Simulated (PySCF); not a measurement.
# C2H4Te: NMR shieldings, spin-spin couplings, relativistic core levels

Wanted: NMR shieldings, spin-spin couplings, relativistic core levels for C2H4Te (`CC=[Te]`).

Computed with PySCF 2.14.0 and routines of our own; the level stands in each step. Atoms count from 0.

## 1. The system as given

7 atoms, charge 0, multiplicity 1; geometry from: GFN2-xTB.

## 2. Geometry optimisation at PBE0-D3(BJ)/def2-SVP

Job settings and geometry (Å):

```
{"job": {"xc": "PBE0", "basis": "def2-SVP", "d3": "d3bj", "grid": 1, "maxiter": 30, "shake": 0.01, "kind": "geom"}, "charge": 0, "multiplicity": 1}
C     -0.674270    -0.101130    -0.048420
C      0.735010     0.237120     0.096700
Te     2.224510    -0.989320    -0.261030
H     -1.179320     0.061820     0.896090
H     -0.851150    -1.102100    -0.405450
H     -1.162260     0.616840    -0.765830
H      0.941430     1.247670     0.438010
```

The run is started by

```bash
$ OMP_NUM_THREADS=1 python heavy_run.py task.json out
```

This one command runs all jobs of the session in turn.

What it wrote:

```text
step   0  E = -346.44829516  max force = 0.019661
step   1  E = -346.44990493  max force = 0.002388
step   2  E = -346.44991423  max force = 0.000611
step   3  E = -346.44992096  max force = 0.000707
step   4  E = -346.44992327  max force = 0.000089
optimisation converged
```

Run time: 12 s. Hardware: 1 thread of Arm Neoverse V1, shared host; peak memory 0.31 GiB.

Relaxation path:

```tsv
step	energy from step 0 (eV)	largest force component (eV/Å)
0	0.0000	1.0110
1	-0.0438	0.1228
2	-0.0441	0.0314
3	-0.0442	0.0364
4	-0.0443	0.0046
```

Distances of close pairs at the start and the end, largest changes first:

```tsv
bond	before (Å)	after (Å)	change (Å)
C0–C1	1.457	1.480	+0.023
C0–H3	1.083	1.106	+0.022
C0–H4	1.077	1.098	+0.021
C0–H5	1.126	1.106	-0.020
C1–H6	1.086	1.099	+0.013
C1–Te2	1.962	1.968	+0.005
```

The end geometry stands in the next job.

```tsv
at the end point	value
point group (found at 0.08 Å tolerance)	Cs
rotational constants (GHz, main isotopes)	45.476, 3.056, 2.915
dipole moment (D)	2.07
```

## 3. NMR shieldings: PBE0/pcJ-1 Te:dyall-v2z, spin–orbit

Job settings and geometry (Å):

```
{"job": {"kind": "hnmr", "xc": "PBE0", "basis": {"default": "pcJ-1", "Te": "dyall-v2z"}, "rel": "so"}, "charge": 0, "multiplicity": 1}
C     -0.790262    -0.053025     0.025609
C      0.649920     0.249986     0.180768
Te     2.162925    -0.957185    -0.173971
H     -1.318137     0.115919     0.982260
H     -0.973599    -1.081444    -0.312421
H     -1.248002     0.651451    -0.693496
H      0.884120     1.264769     0.531634
```

With the program's defaults for keys left out, this is: PBE0/pcJ-1 Te:dyall-v2z GIAO NMR shielding, X2C with spin-orbit coupling, screened-nuclear two-electron part, Gaussian nuclei, gas phase.

What it wrote:

```text
spin-free SCF
coarse grid: 28280 points
cycle   1  E = -6871.9606320615  dE = -1.568e-01  |g| = 3.066e-01  |ddm| = 2.336e+00
cycle   2  E = -6871.9278531385  dE =  3.278e-02  |g| = 4.344e-01  |ddm| = 7.743e-01
cycle   3  E = -6871.9699273386  dE = -4.207e-02  |g| = 1.796e-01  |ddm| = 6.013e-01
cycle   4  E = -6871.9784767943  dE = -8.549e-03  |g| = 5.978e-02  |ddm| = 2.130e-01
cycle   5  E = -6871.9794599665  dE = -9.832e-04  |g| = 7.859e-03  |ddm| = 6.408e-02
cycle   6  E = -6871.9794829169  dE = -2.295e-05  |g| = 2.099e-03  |ddm| = 1.516e-02
cycle   7  E = -6871.9794835813  dE = -6.644e-07  |g| = 7.283e-04  |ddm| = 2.293e-03
final grid: 57952 points
cycle   8  E = -6871.9801626980  dE = -2.740e-06  |g| = 3.033e-03  |ddm| = 2.154e-03
cycle   9  E = -6871.9801588027  dE =  3.895e-06  |g| = 3.850e-03  |ddm| = 5.260e-03
cycle  10  E = -6871.9801620048  dE = -3.202e-06  |g| = 2.129e-03  |ddm| = 6.013e-03
cycle  11  E = -6871.9801633524  dE = -1.348e-06  |g| = 2.569e-04  |ddm| = 2.191e-03
cycle  12  E = -6871.9801633621  dE = -9.784e-09  |g| = 1.007e-05  |ddm| = 1.706e-04
converged SCF energy = -6871.9801633621
two-component SCF
cycle   1  E = -6871.1520446261  dE = -6.871e+03  |FDS-SDF| = 1.134e+02
cycle   2  E = -6873.0668061392  dE = -1.915e+00  |FDS-SDF| = 3.738e-01
cycle   3  E = -6873.0679040336  dE = -1.098e-03  |FDS-SDF| = 1.582e-02
cycle   4  E = -6873.0681442046  dE = -2.402e-04  |FDS-SDF| = 9.714e-03
cycle   5  E = -6873.0682228891  dE = -7.868e-05  |FDS-SDF| = 5.876e-03
cycle   6  E = -6873.0682930365  dE = -7.015e-05  |FDS-SDF| = 4.503e-03
cycle   7  E = -6873.0683429263  dE = -4.989e-05  |FDS-SDF| = 2.232e-03
cycle   8  E = -6873.0683557743  dE = -1.285e-05  |FDS-SDF| = 6.450e-04
cycle   9  E = -6873.0683570023  dE = -1.228e-06  |FDS-SDF| = 1.947e-04
cycle  10  E = -6873.0683570572  dE = -5.493e-08  |FDS-SDF| = 6.802e-05
cycle  11  E = -6873.0683570600  dE = -2.710e-09  |FDS-SDF| = 2.023e-05
converged, E = -6873.0683570600

Field gradients (au) and densities at the nuclei (bohr^-3)
atom        Vxx        Vyy        Vzz        centre      nuclear mean
  0 C      0.0070     0.0646    -0.0716        125.734        125.732
  1 C     -0.1881    -0.2909     0.4791        126.026        126.023
  2 Te     4.4774     5.2666    -9.7440     224909.851     218098.835
  3 H     -0.1328    -0.1438     0.2765          0.464          0.464
  4 H     -0.1360    -0.1462     0.2822          0.471          0.471
  5 H     -0.1327    -0.1436     0.2763          0.463          0.463
  6 H     -0.1390    -0.1451     0.2841          0.469          0.469
without picture change
  2 Te                         -10.5834                    485644.284

Core orbital energies (eV)
atom   shell        mean    spread
  2 Te 1s       -31664.756   0.000
  2 Te 2s        -4879.522   0.000
  2 Te 3s         -980.969   0.000
  2 Te 4s         -170.622   0.000
  2 Te 5s          -17.401   0.000
  2 Te 2p1/2     -4568.218   0.000
  2 Te 2p3/2     -4294.228   0.031
  2 Te 3p1/2      -852.822   0.000
  2 Te 3p3/2      -801.208   0.090
  2 Te 4p1/2      -126.024   0.000
  2 Te 4p3/2      -116.176   0.237
  2 Te 3d3/2      -575.867   0.087
  2 Te 3d5/2      -565.225   0.114
  2 Te 4d3/2       -44.608   0.308
  2 Te 4d5/2       -43.096   0.396

vertical triplet (scalar unrestricted SCF): 1.157 eV

Shielding tensors (ppm)
atom      isotropic    diamagn.    paramagn.     s11        s22        s33       span
  0 C        88.45      247.57     -159.11     -83.67     166.05     182.98     266.65
  1 C      -195.91      254.48     -450.39    -475.34    -128.81      16.44     491.78
  2 Te    -1000.52     4968.95    -5969.48   -8545.38    2675.14    2868.66   11414.04
  3 H        41.34       28.58       12.77     -14.06     -13.19     151.28     165.34
  4 H        24.65       29.26       -4.60      23.37      24.11      26.48       3.11
  5 H        41.87       28.62       13.25     -15.69     -14.69     155.98     171.66
  6 H       -12.04       29.43      -41.47     -85.26       4.73      44.41     129.67
```

It took 2.5 min on 1 thread of Arm Neoverse V1, shared host; peak memory 1.1 GiB.

It converged, yet the result is unsound: the reference is near a triplet instability, so Fermi-contact and spin-dipole terms are unreliable.

## 4. Spin-spin couplings: PBE0/pcJ-1 Te:dyall-v2z, spin–orbit

The job, as its differences from that of step 3:

```diff
@@ -1,2 +1,2 @@
-{"job": {"kind": "hnmr", "xc": "PBE0", "basis": {"default": "pcJ-1", "Te": "dyall-v2z"}, "rel": "so"}, "charge": 0, "multiplicity": 1}
+{"job": {"kind": "hj", "xc": "PBE0", "basis": {"default": "pcJ-1", "Te": "dyall-v2z"}, "rel": "so", "atoms": [2]}, "charge": 0, "multiplicity": 1}
 C     -0.790262    -0.053025     0.025609
```

With the program's defaults for keys left out, this is: PBE0/pcJ-1 Te:dyall-v2z indirect spin-spin coupling, X2C with spin-orbit coupling, screened-nuclear two-electron part, Gaussian nuclei, gas phase.

What it wrote:

```text
spin-free SCF
coarse grid: 28280 points
cycle   1  E = -6871.9606320615  dE = -1.568e-01  |g| = 3.066e-01  |ddm| = 2.336e+00
cycle   2  E = -6871.9278531385  dE =  3.278e-02  |g| = 4.344e-01  |ddm| = 7.743e-01
cycle   3  E = -6871.9699273386  dE = -4.207e-02  |g| = 1.796e-01  |ddm| = 6.013e-01
cycle   4  E = -6871.9784767943  dE = -8.549e-03  |g| = 5.978e-02  |ddm| = 2.130e-01
cycle   5  E = -6871.9794599665  dE = -9.832e-04  |g| = 7.859e-03  |ddm| = 6.408e-02
cycle   6  E = -6871.9794829169  dE = -2.295e-05  |g| = 2.099e-03  |ddm| = 1.516e-02
cycle   7  E = -6871.9794835813  dE = -6.644e-07  |g| = 7.283e-04  |ddm| = 2.293e-03
final grid: 57952 points
cycle   8  E = -6871.9801626980  dE = -2.740e-06  |g| = 3.033e-03  |ddm| = 2.154e-03
cycle   9  E = -6871.9801588027  dE =  3.895e-06  |g| = 3.850e-03  |ddm| = 5.260e-03
cycle  10  E = -6871.9801620048  dE = -3.202e-06  |g| = 2.129e-03  |ddm| = 6.013e-03
cycle  11  E = -6871.9801633524  dE = -1.348e-06  |g| = 2.569e-04  |ddm| = 2.191e-03
cycle  12  E = -6871.9801633621  dE = -9.784e-09  |g| = 1.007e-05  |ddm| = 1.706e-04
converged SCF energy = -6871.9801633621
two-component SCF
cycle   1  E = -6871.1520446261  dE = -6.871e+03  |FDS-SDF| = 1.134e+02
cycle   2  E = -6873.0668061392  dE = -1.915e+00  |FDS-SDF| = 3.738e-01
cycle   3  E = -6873.0679040336  dE = -1.098e-03  |FDS-SDF| = 1.582e-02
cycle   4  E = -6873.0681442046  dE = -2.402e-04  |FDS-SDF| = 9.714e-03
cycle   5  E = -6873.0682228891  dE = -7.868e-05  |FDS-SDF| = 5.876e-03
cycle   6  E = -6873.0682930365  dE = -7.015e-05  |FDS-SDF| = 4.503e-03
cycle   7  E = -6873.0683429263  dE = -4.989e-05  |FDS-SDF| = 2.232e-03
cycle   8  E = -6873.0683557743  dE = -1.285e-05  |FDS-SDF| = 6.450e-04
cycle   9  E = -6873.0683570023  dE = -1.228e-06  |FDS-SDF| = 1.947e-04
cycle  10  E = -6873.0683570572  dE = -5.493e-08  |FDS-SDF| = 6.802e-05
cycle  11  E = -6873.0683570600  dE = -2.710e-09  |FDS-SDF| = 2.023e-05
converged, E = -6873.0683570600

Indirect spin-spin couplings
  i        j     bonds      J/Hz   K/1e19 T2/J   anisotropy/Hz
  2 125Te   0  13C    2       87.32      -90.85      -249.5
  2 125Te   1  13C    1      611.35     -636.09      1058.1
  2 125Te   3   1H    3      -94.35       24.69       503.6
  2 125Te   4   1H    3        5.93       -1.55        62.1
  2 125Te   5   1H    3      -97.81       25.60       523.6
  2 125Te   6   1H    2      104.50      -27.34       286.0
```

Run time: 1.8 min. Hardware: 1 thread of Arm Neoverse V1, shared host; peak memory 0.78 GiB.

A normal end doesn't make this result sound: the reference is near a triplet instability, so Fermi-contact and spin-dipole terms are unreliable.

## 5. Relativistic core levels: PBE0/pcJ-1 Te:dyall-v2z, spin–orbit

Job settings and geometry (Å):

```
{"job": {"kind": "hxps", "xc": "PBE0", "basis": {"default": "pcJ-1", "Te": "dyall-v2z"}, "rel": "so", "holes": [[2, "3d"]]}, "charge": 0, "multiplicity": 1}
C     -0.790262    -0.053025     0.025609
C      0.649920     0.249986     0.180768
Te     2.162925    -0.957185    -0.173971
H     -1.318137     0.115919     0.982260
H     -0.973599    -1.081444    -0.312421
H     -1.248002     0.651451    -0.693496
H      0.884120     1.264769     0.531634
```

With the program's defaults for keys left out, this is: PBE0/pcJ-1 Te:dyall-v2z core ionisation, delta-SCF with one localised hole, X2C with spin-orbit coupling, screened-nuclear two-electron part, Gaussian nuclei, gas phase.

What it wrote:

```text
spin-free SCF
coarse grid: 28280 points
cycle   1  E = -6871.9606320615  dE = -1.568e-01  |g| = 3.066e-01  |ddm| = 2.336e+00
cycle   2  E = -6871.9278531385  dE =  3.278e-02  |g| = 4.344e-01  |ddm| = 7.743e-01
cycle   3  E = -6871.9699273386  dE = -4.207e-02  |g| = 1.796e-01  |ddm| = 6.013e-01
cycle   4  E = -6871.9784767943  dE = -8.549e-03  |g| = 5.978e-02  |ddm| = 2.130e-01
cycle   5  E = -6871.9794599665  dE = -9.832e-04  |g| = 7.859e-03  |ddm| = 6.408e-02
cycle   6  E = -6871.9794829169  dE = -2.295e-05  |g| = 2.099e-03  |ddm| = 1.516e-02
cycle   7  E = -6871.9794835813  dE = -6.644e-07  |g| = 7.283e-04  |ddm| = 2.293e-03
final grid: 57952 points
cycle   8  E = -6871.9801626980  dE = -2.740e-06  |g| = 3.033e-03  |ddm| = 2.154e-03
cycle   9  E = -6871.9801588027  dE =  3.895e-06  |g| = 3.850e-03  |ddm| = 5.260e-03
cycle  10  E = -6871.9801620048  dE = -3.202e-06  |g| = 2.129e-03  |ddm| = 6.013e-03
cycle  11  E = -6871.9801633524  dE = -1.348e-06  |g| = 2.569e-04  |ddm| = 2.191e-03
cycle  12  E = -6871.9801633621  dE = -9.784e-09  |g| = 1.007e-05  |ddm| = 1.706e-04
converged SCF energy = -6871.9801633621
two-component SCF
cycle   1  E = -6871.1520446261  dE = -6.871e+03  |FDS-SDF| = 1.134e+02
cycle   2  E = -6873.0668061392  dE = -1.915e+00  |FDS-SDF| = 3.738e-01
cycle   3  E = -6873.0679040336  dE = -1.098e-03  |FDS-SDF| = 1.582e-02
cycle   4  E = -6873.0681442046  dE = -2.402e-04  |FDS-SDF| = 9.714e-03
cycle   5  E = -6873.0682228891  dE = -7.868e-05  |FDS-SDF| = 5.876e-03
cycle   6  E = -6873.0682930365  dE = -7.015e-05  |FDS-SDF| = 4.503e-03
cycle   7  E = -6873.0683429263  dE = -4.989e-05  |FDS-SDF| = 2.232e-03
cycle   8  E = -6873.0683557743  dE = -1.285e-05  |FDS-SDF| = 6.450e-04
cycle   9  E = -6873.0683570023  dE = -1.228e-06  |FDS-SDF| = 1.947e-04
cycle  10  E = -6873.0683570572  dE = -5.493e-08  |FDS-SDF| = 6.802e-05
cycle  11  E = -6873.0683570600  dE = -2.710e-09  |FDS-SDF| = 2.023e-05
converged, E = -6873.0683570600

Field gradients (au) and densities at the nuclei (bohr^-3)
atom        Vxx        Vyy        Vzz        centre      nuclear mean
  0 C      0.0070     0.0646    -0.0716        125.734        125.732
  1 C     -0.1881    -0.2909     0.4791        126.026        126.023
  2 Te     4.4774     5.2666    -9.7440     224909.851     218098.835
  3 H     -0.1328    -0.1438     0.2765          0.464          0.464
  4 H     -0.1360    -0.1462     0.2822          0.471          0.471
  5 H     -0.1327    -0.1436     0.2763          0.463          0.463
  6 H     -0.1390    -0.1451     0.2841          0.469          0.469
without picture change
  2 Te                         -10.5834                    485644.284

Core orbital energies (eV)
atom   shell        mean    spread
  2 Te 1s       -31664.756   0.000
  2 Te 2s        -4879.522   0.000
  2 Te 3s         -980.969   0.000
  2 Te 4s         -170.622   0.000
  2 Te 5s          -17.401   0.000
  2 Te 2p1/2     -4568.218   0.000
  2 Te 2p3/2     -4294.228   0.031
  2 Te 3p1/2      -852.822   0.000
  2 Te 3p3/2      -801.208   0.090
  2 Te 4p1/2      -126.024   0.000
  2 Te 4p3/2      -116.176   0.237
  2 Te 3d3/2      -575.867   0.087
  2 Te 3d5/2      -565.225   0.114
  2 Te 4d3/2       -44.608   0.308
  2 Te 4d5/2       -43.096   0.396

hole in 3d5/2 of atom 2
cycle   1  E = -6851.1724029726  dE = -6.851e+03  |FDS-SDF| = 4.658e+00
cycle   2  E = -6851.3312680138  dE = -1.589e-01  |FDS-SDF| = 3.556e+00
cycle   3  E = -6851.8229702544  dE = -4.917e-01  |FDS-SDF| = 4.049e-01
cycle   4  E = -6851.8423776894  dE = -1.941e-02  |FDS-SDF| = 2.908e-01
cycle   5  E = -6851.8667396598  dE = -2.436e-02  |FDS-SDF| = 2.513e-02
cycle   6  E = -6851.8668819162  dE = -1.423e-04  |FDS-SDF| = 9.394e-03
cycle   7  E = -6851.8669136258  dE = -3.171e-05  |FDS-SDF| = 3.557e-03
cycle   8  E = -6851.8669205128  dE = -6.887e-06  |FDS-SDF| = 1.296e-03
cycle   9  E = -6851.8669220564  dE = -1.544e-06  |FDS-SDF| = 2.690e-04
cycle  10  E = -6851.8669222644  dE = -2.080e-07  |FDS-SDF| = 1.363e-04
cycle  11  E = -6851.8669223288  dE = -6.435e-08  |FDS-SDF| = 5.011e-05
converged, E = -6851.8669223288

Core binding energies (eV)
atom   line    delta-SCF   -orbital   splitting
  2 Te 3d5/2      576.95     565.23    10.642
```

Run time: 83 s. Hardware: 1 thread of Arm Neoverse V1, shared host; peak memory 0.91 GiB.

Key values:

```tsv
quantity	value
energy from spin-orbit coupling	-1.0882 Eh
```

(Part 1 of 2 ends here.)
